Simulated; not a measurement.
**CH4Ga (doublet): trial inputs and their diagnosis at a displaced geometry (v2)**

3 inputs are run for CH4Ga (doublet) as typed; the log has to tell whether the result can be used and what must change.

Method: the settings change from run to run; program: unnamed code, Gaussian basis.

20 further runs of the same task are left out: 1 for a known fault of the program, 10 that didn't finish, 9 set aside as unsound or not needed. Runs told in other sessions of the task aren't counted.

## (1) What is computed

The geometry is a PBE0/def2-TZVP stationary point (not a proven minimum) with its atoms shifted at random (size 0.100 Å). No spin-orbit coupling is included. The filled d shell of Ga may be among the frozen orbitals whatever the setting's name suggests.

6 atoms, charge 0, spin multiplicity 2.

Atoms are counted from 1 here; the program's logs count them from 0.

Bond lengths: C1–Ga2 1.932 Å, C1–H3 1.073 Å, C1–H4 1.166 Å, Ga2–H5 1.527 Å, Ga2–H6 1.691 Å. Angles: Ga2–C1–H3 123.2°, Ga2–C1–H4 122.1°, H3–C1–H4 113.7°, C1–Ga2–H5 124.2°, C1–Ga2–H6 118.8°, H5–Ga2–H6 115.2°.

As a file:

```xyz
6
charge 0, multiplicity 2
C     0.1361   -0.0035    1.6161
Ga   -0.0288    0.0049   -0.3092
H     0.0479    0.8812    2.2166
H     0.1310   -0.9916    2.2348
H     0.0279    1.2657   -1.1693
H     0.1614   -1.4494   -1.1503
```

## (2) Input 1

The input, in.yaml:

```yaml
crystal:
  periodic: [false, false, false]
  atoms:
    - {symbol: C, position_ang: [0.136106, -0.003517, 1.616054]}
    - {symbol: Ga, position_ang: [-0.028768, 0.004857, -0.309204]}
    - {symbol: H, position_ang: [0.047852, 0.881242, 2.216582]}
    - {symbol: H, position_ang: [0.130961, -0.991645, 2.234796]}
    - {symbol: H, position_ang: [0.027902, 1.265694, -1.169275]}
    - {symbol: H, position_ang: [0.161432, -1.449369, -1.150309]}
basis:
  gaussian: {orbitals: STO-3G}
magnetization: {spin_polarized: false, initial_magnetization: 1}
hamiltonian: {xc: pbe}
correlation: {active_space: {window: {electrons: 3, orbitals: 3}}}
```

On the command line:

```sh
$ dft run in.yaml --threads 1 --pin off --events-out ev --progress --plain --max-ram 2393MiB
```

The log of the run:

```text
Error: invalid value for `correlation.active_space`: it starts from restricted Hartree–Fock orbitals; set hamiltonian.xc: hf without magnetization.spin_polarized
```

Wall time 0.03 s (1 thread of Arm Neoverse V1, shared host).

What is wrong: The run was refused. An active space is asked on a functional's orbitals. Cure: start from Hartree-Fock.

## (3) Input 2

The input, in.yaml:

```yaml
crystal:
  periodic: [false, false, false]
  atoms:
    - {symbol: C, position_ang: [0.136106, -0.003517, 1.616054]}
    - {symbol: Ga, position_ang: [-0.028768, 0.004857, -0.309204]}
    - {symbol: H, position_ang: [0.047852, 0.881242, 2.216582]}
    - {symbol: H, position_ang: [0.130961, -0.991645, 2.234796]}
    - {symbol: H, position_ang: [0.027902, 1.265694, -1.169275]}
    - {symbol: H, position_ang: [0.161432, -1.449369, -1.150309]}
basis:
  gaussian: {orbitals: STO-3G}
magnetization: {spin_polarized: false, initial_magnetization: 1}
correlation: {method: fic_mrcisd_q, electrons: outside_noble_gas, active_space: {window: {electrons: 3, orbitals: 3}, states: [{multiplicity: 2, weights: [1, 1]}], root: 5}}
```

Launched as before.

The log of the run:

```text
Error: the active space averages no state 5, counted from zero
```

Wall time 0.03 s (1 thread of Arm Neoverse V1, shared host).

**Diagnosis.** The run was refused. The root asked for lies beyond the states averaged. Fix: average more states or name a lower root.

## (4) Input 3

The input, in.yaml:

```yaml
crystal:
  periodic: [false, false, false]
  atoms:
    - {symbol: C, position_ang: [0.136106, -0.003517, 1.616054]}
    - {symbol: Ga, position_ang: [-0.028768, 0.004857, -0.309204]}
    - {symbol: H, position_ang: [0.047852, 0.881242, 2.216582]}
    - {symbol: H, position_ang: [0.130961, -0.991645, 2.234796]}
    - {symbol: H, position_ang: [0.027902, 1.265694, -1.169275]}
    - {symbol: H, position_ang: [0.161432, -1.449369, -1.150309]}
basis:
  gaussian: {orbitals: 6-31G}
magnetization: {spin_polarized: false, initial_magnetization: 1}
correlation: {method: fic_mrcisd_q, electrons: outside_noble_gas, active_space: {window: {electrons: 3, orbitals: 3}, places: [1, 2]}}
scf: {lower_state_search: off}
```

The command is unchanged.

The log of the run:

```text
Error: invalid value for `correlation.active_space`: name one of window, places and ras
```

Run time: 0.03 s. Hardware: 1 thread of Arm Neoverse V1, shared host.

Diagnosis: The run was refused. The active space is defined twice. Fix: keep one definition.

## (5) Summary

| input | level | ended | cause | time |
| --- | --- | --- | --- | --- |
| 1 | CASSCF(3,3)/STO-3G | refused | an active space is asked on a functional's orbitals | 0.03 s |
| 2 | MRCISD+Q(3,3)/STO-3G | refused | the root asked for lies beyond the states averaged | 0.03 s |
| 3 | MRCISD+Q(3,3)/6-31G | refused | the active space is defined twice | 0.03 s |

3 refused.
